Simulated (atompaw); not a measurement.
**A PAW (atompaw) potential for gallium, from input to tests**

Do these settings give a usable potential? It is generated, then checked for scattering, ghosts and hardness.

Program: atompaw 4.2.0.5. Reference atom: PBE, scalar-relativistic, spherical and spin-unpolarised. All values are calculated.

### 1 Settings

Typed settings, in words:

| Property | Result |
| --- | --- |
| element | gallium (Ga, Z = 31) |
| type | PAW |
| frozen core | [Ar] |
| valence charge | 13 |
| reference configuration | 3d10 4s1.75 4p1.25 |
| partial waves | 4s (bound): rc 2.50 bohr; 4s channel at 2.55 Ry: rc 1.65 bohr; 4p (bound): rc 2.50 bohr; 4p channel at 1.2 Ry: rc 2.50 bohr; 3d (bound): rc 1.15 bohr; 3d channel at -0.85 Ry: rc 1.15 bohr |
| local potential | troulliermartins scheme with l = 3 at 0.5 Ry, radius 1.70 bohr |
| core correction | smooth core density matched at 2.35 bohr |
| augmentation charge | gaussian compensation charge, radius 1.95 bohr; PAW radius 2.50 bohr; waves and projectors: custom polynom gramschmidtortho |

### 2 Generation

File Ga.input:

```
Ga 31
GGA-PBE scalarrelativistic loggrid 1500 logderivrange -3 5 201
4 4 3 0 0 0
4 0 1.75
4 1 1.25
0 0 0
c
c
c
v
c
c
v
v
2
2.50 1.95 1.70 2.35
y
2.55
n
y
1.2
n
y
-0.85
n
custom polynom gramschmidtortho gaussian
3 0.5 troulliermartins
2.50
1.65
2.50
2.50
1.15
1.15
PWSCFOUT
UPFDX 0.0125d0 UPFXMIN -7.d0 UPFZMESH 31.d0
END
```

Launch:

```sh
$ atompaw < Ga.input > Ga.log
```

Output in the file Ga (summary file):

```text
 Completed calculations for Ga (AE)

 Exchange-correlation type: GGA, Perdew-Burke-Ernzerhof

 Radial integration grid is logarithmic 
 r0 =   2.7104631E-04 h =   8.4024356E-03   n =      1500 rmax =   8.0000000E+01

 Scalar relativistic calculation

 AEatom converged in  43 iterations
   nz     =  31.00
   delta  =       2.953424314048E-15

 All Electron Orbital energies:         
  n  l      occupancy      energy
  1  0      2.0000000E+00 -7.5192601E+02
  2  0      2.0000000E+00 -9.2814938E+01
  3  0      2.0000000E+00 -1.0924253E+01
  4  0      1.7500000E+00 -6.7924077E-01
  2  1      6.0000000E+00 -8.0798821E+01
  3  1      6.0000000E+00 -7.3032076E+00
  4  1      1.2500000E+00 -2.0457272E-01
  3  2      1.0000000E+01 -1.4440421E+00

 Total energy
   Total                    :    -3887.75781077599368

 ---
 Completed calculations for Ga (SC)

 Exchange-correlation type: GGA, Perdew-Burke-Ernzerhof

 Radial integration grid is logarithmic 
 r0 =   2.7104631E-04 h =   8.4024356E-03   n =      1500 rmax =   8.0000000E+01

 Scalar relativistic calculation

 SCatom converged in   4 iterations
   nz     =  31.00
   delta  =       4.369277594620E-16

 Valence Electron Orbital energies:         
  n  l      occupancy      energy
   4  0      1.7500000E+00 -6.7924077E-01
   4  1      1.2500000E+00 -2.0457273E-01
   3  2      1.0000000E+01 -1.4440421E+00

 Total energy
   Total                    :    -3887.75781078032060
   Valence                  :     -277.59285424780137

 PAW parameters: 
       lmax =            2
         rc =    2.5095879492283388     
        irc =         1088
   rc_shape =    1.9503611199597854     
    rc_vloc =    1.7049837479249770     
    rc_core =    2.3662229315397938     
   Vloc: Norm-conserving Troullier-Martins with l= 3;e=   5.0000E-01
   Projector type: polynomial pseudization + Gram-Schmidt ortho.
   Gaussian compensation charge shape with gausstol =   1.0000E-04

 Number of basis functions     6
 No.   n  nodes  l      Energy         Cp coeff         Occ
  1    4    3    0   -0.6792408E+00  0.1000000E+01  0.1750000E+01
  2  999    4    0    0.2550000E+01  0.3026214E-01  0.0000000E+00
  3    4    2    1   -0.2045727E+00  0.1000000E+01  0.1250000E+01
  4  999    3    1    0.1200000E+01  0.8520886E-02  0.0000000E+00
  5    3    0    2   -0.1444042E+01  0.1000000E+01  0.1000000E+02
  6  999    1    2   -0.8500000E+00 -0.1168565E-02  0.0000000E+00

 Eigenvalues of overlap operator (in the basis of projectors):
    1        3.97212592E-02
    2        9.19324715E-01
    3        1.23536626E+00
    4        7.62461912E+00
    5        2.98162611E+01
    6        5.71470063E+01

 Orbital leakage outside PAW augmentation regions
   orb  is_core?  %out_of_sphere
   1 0    T          -0.00
   2 0    T           0.00
   3 0    T           0.00
   4 0    F          36.04
   2 1    T           0.00
   3 1    T           0.01
   4 1    F          67.68
   3 2    F           0.67

 Summary of PAW energies
   Total valence energy     :   -277.59285752970499
   Smooth energy            :     67.74741751891412
   One center               :   -345.34027504861911
   Smooth kinetic           :     66.54123486435590
   Vloc energy              :     -8.81511477288369
   Smooth exch-corr         :     -9.49170671121660
   One-center xc            :   -141.41121171630584
```

Wall time 6.1 s (1 thread of Intel Xeon 6975P-C, shared host).

All-electron and pseudo partial waves u(r) = r·R(r), from the program's wave files:

```csv
r (bohr),3d AE,3d PS,4p AE,4p PS
0.096,0.1316,0.0056,0.1217,0.0026
0.192,0.4781,0.0422,0.0607,0.0104
0.288,0.7983,0.1299,-0.0775,0.0232
0.385,1.0010,0.2720,-0.1767,0.0409
0.481,1.0871,0.4467,-0.2106,0.0628
0.577,1.0915,0.6224,-0.1932,0.0887
0.673,1.0467,0.7626,-0.1433,0.1178
0.769,0.9766,0.8407,-0.0762,0.1497
0.865,0.8958,0.8496,-0.0024,0.1837
0.962,0.8120,0.8035,0.0725,0.2195
1.058,0.7316,0.7312,0.1434,0.2557
1.154,0.6562,0.6562,0.2089,0.2919
1.250,0.5867,0.5867,0.2682,0.3275
1.346,0.5236,0.5236,0.3210,0.3619
1.442,0.4666,0.4666,0.3675,0.3946
1.538,0.4155,0.4155,0.4079,0.4251
1.635,0.3693,0.3693,0.4430,0.4532
1.731,0.3286,0.3286,0.4724,0.4781
1.827,0.2924,0.2924,0.4969,0.5000
1.923,0.2601,0.2601,0.5171,0.5186
2.019,0.2314,0.2314,0.5334,0.5339
2.115,0.2058,0.2058,0.5459,0.5461
2.212,0.1829,0.1829,0.5554,0.5554
2.308,0.1627,0.1627,0.5617,0.5617
2.404,0.1448,0.1448,0.5655,0.5655
2.500,0.1288,0.1288,0.5669,0.5669
```

### 3 Does it scatter like the atom?

Taken from the files of the generation run. The phase is arctan(r·u′/u) with u = r·R, unwrapped, with energies in Ry. A pole is an energy at which the radial function vanishes at the test radius. The pseudo phase is shifted by a multiple of π to meet the all-electron one at the reference energy. Levels narrower than the energy grid can be missing from the poles. The last column is the largest difference on the grid between −1 and +1 Ry.

```tsv
channel	radius (bohr)	reference (Ry)	poles AE	poles PS	window around the reference with phases within 0.05 rad (Ry)	largest difference near zero (rad)
s	2.51	-0.68	0.60	0.60	the whole range	0.000
p	2.51	-0.20	1.74	1.74	below 4.6	0.000
d	2.51	-1.44	-1.40, 3.79	-1.40, 3.80	the whole range	0.000
```

Phases (rad) along the scan:

```csv
E (Ry),d AE,d PS,s AE,s PS
-3.00,1.344,1.344,1.278,1.278
-2.52,1.321,1.321,1.228,1.228
-2.04,1.284,1.284,1.143,1.143
-1.56,1.048,1.048,0.958,0.958
-1.08,-1.827,-1.827,0.354,0.354
-0.60,-1.908,-1.908,-0.911,-0.911
-0.12,-1.998,-1.998,-1.362,-1.363
0.36,-2.151,-2.151,-1.522,-1.522
0.84,-2.497,-2.496,-1.609,-1.609
1.32,-3.334,-3.333,-1.673,-1.673
1.80,-4.109,-4.108,-1.733,-1.733
2.28,-4.419,-4.418,-1.802,-1.802
2.76,-4.561,-4.561,-1.897,-1.897
3.24,-4.646,-4.645,-2.062,-2.060
3.72,-4.705,-4.704,-2.436,-2.433
4.20,-4.753,-4.752,-3.322,-3.319
4.68,-4.799,-4.797,-4.056,-4.057
```

### 4 Plane-wave convergence, by spherical Bessel functions

A separate test, outside the generator: the pseudo-atom's Hamiltonian at the reference potential is diagonalised in spherical Bessel functions j_l(qr) that vanish at 20 bohr, with q² up to the cutoff.

All-electron valence levels (Ry): 4s -0.6792, 4p -0.2046, 3d -1.4440. The lowest levels of each channel (Ry) by cutoff; the last column sums, over occupied levels, occupation times the distance from the level at 400 Ry. A positive value at high cutoff is not a bound level.

```csv
cutoff (Ry),s #1,p #1,d #1,f #1,Σ f·Δε (mRy)
8,-0.6791,-0.2046,0.0454,0.1018,14894.9
18,-0.6792,-0.2046,0.0443,0.1018,14883.2
30,-0.6792,-0.2046,-0.0740,0.1018,13700.4
50,-0.6792,-0.2046,-1.3602,0.1018,838.2
70,-0.6792,-0.2046,-1.4390,0.1018,50.1
110,-0.6792,-0.2046,-1.4424,0.1018,16.4
120,-0.6792,-0.2046,-1.4433,0.1018,7.8
160,-0.6792,-0.2046,-1.4438,0.1018,2.5
200,-0.6792,-0.2046,-1.4440,0.1018,0.5
260,-0.6792,-0.2046,-1.4440,0.1018,0.2
400,-0.6792,-0.2046,-1.4440,0.1018,0.0
```

The sum stays within 10 mRy from 120 Ry and within 1 mRy from 200 Ry. The sum leaves out empty levels, which can need more. Ghost test: no level below the all-electron spectrum of its channel (s, p, d, f tested).

### 5 Summary of results

| quantity | value |
| --- | --- |
| cutoffs for 10 and 1 mRy, occupied levels | 120 Ry and 200 Ry |
| bound ghosts | none found |
| largest phase difference near zero energy, channels read | 0.000 rad |
| lowest eigenvalue of the overlap (Bessel basis) | 0.423 (p) |
| share of valence orbitals outside the PAW sphere | 4s 36 %, 4p 68 %, 3d 1 % |
| UPF file | written |

It counts as hard, with 120 Ry needed at the looser tolerance. The slowest occupied level is 3d: taken alone it needs 120 Ry to come within 1 mRy, against 6 Ry or less for 4s. The Bessel-basis test finds no level below the valence levels. Near zero energy the phases of the channels with partial waves agree within 0.001 rad. These are tests on the free atom; a crystal test is still owed.
